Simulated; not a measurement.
# BAs: a single-point run

Wanted: a converged single-point run for BAs, and a check of what comes out. The structure is shown as the input types it. The cell is built on a prototype (CsCl type) and needn't be the phase found in nature.

Method: density functional or hybrid calculation with the settings of its input, plane waves (as first typed).

## Step 1: The structure to begin with

Symmetry: Pm-3m, No. 221, cubic system. The conventional cell has a = 2.925 Å, b = 2.925 Å, c = 2.925 Å, α = 90.00°, β = 90.00°, γ = 90.00°. B (site symmetry m-3m) is surrounded by 8 As at 2.53 Å. As (site symmetry m-3m) has 8 B at 2.53 Å as nearest neighbours.

Coordinates:

```
B As
1.0
     2.92516    0.00000    0.00000
     0.00000    2.92516    0.00000
     0.00000    0.00000    2.92516
B As
1 1
Direct
  0.00000 0.00000 0.00000
  0.50000 0.50000 0.50000
```

## Step 2: Input and run

File input.yaml:

```yaml
crystal:
  lattice:
    - [2.9251576732, 0.0, 0.0]
    - [0.0, 2.9251576732, 0.0]
    - [0.0, 0.0, 2.9251576732]
  atoms:
    - { symbol: B, position: [0.0, 0.0, 0.0] }
    - { symbol: As, position: [0.5, 0.5, 0.5] }
kpoints:
  mp_grid: { grid: [6, 6, 6] }
hamiltonian:
  xc: r2scan
scf:
  occupations: { method: fermi_dirac, width: 0.02 }
  n_extra_bands: 4
  max_iter: 2
output:
  forces: true
  stress: true
  eigenvalues: true
```

Started as:

```sh
> dft run input.yaml --threads 4 --pin off --max-ram 3686MiB --backend cpu --events-out ev --progress --plain --runs-dir out
```

What happens when this is run?

The SCF did not converge in 2 cycles. The density residual dr2 fell from 0.0439 to 0.00186 eV (threshold 1.0e-7) and was still falling. Its numbers are not properties of the system.

The suspect setting: scf.max_iter is 2. The limit on iterations ended the loop before it was done.

What to do: delete scf.max_iter (the default then holds).

Time and hardware: the run behind this (2 atoms in its input, 2 SCF iterations) lasted 0.62 s of wall time on 4 threads (processor not recorded). The program was a development build.
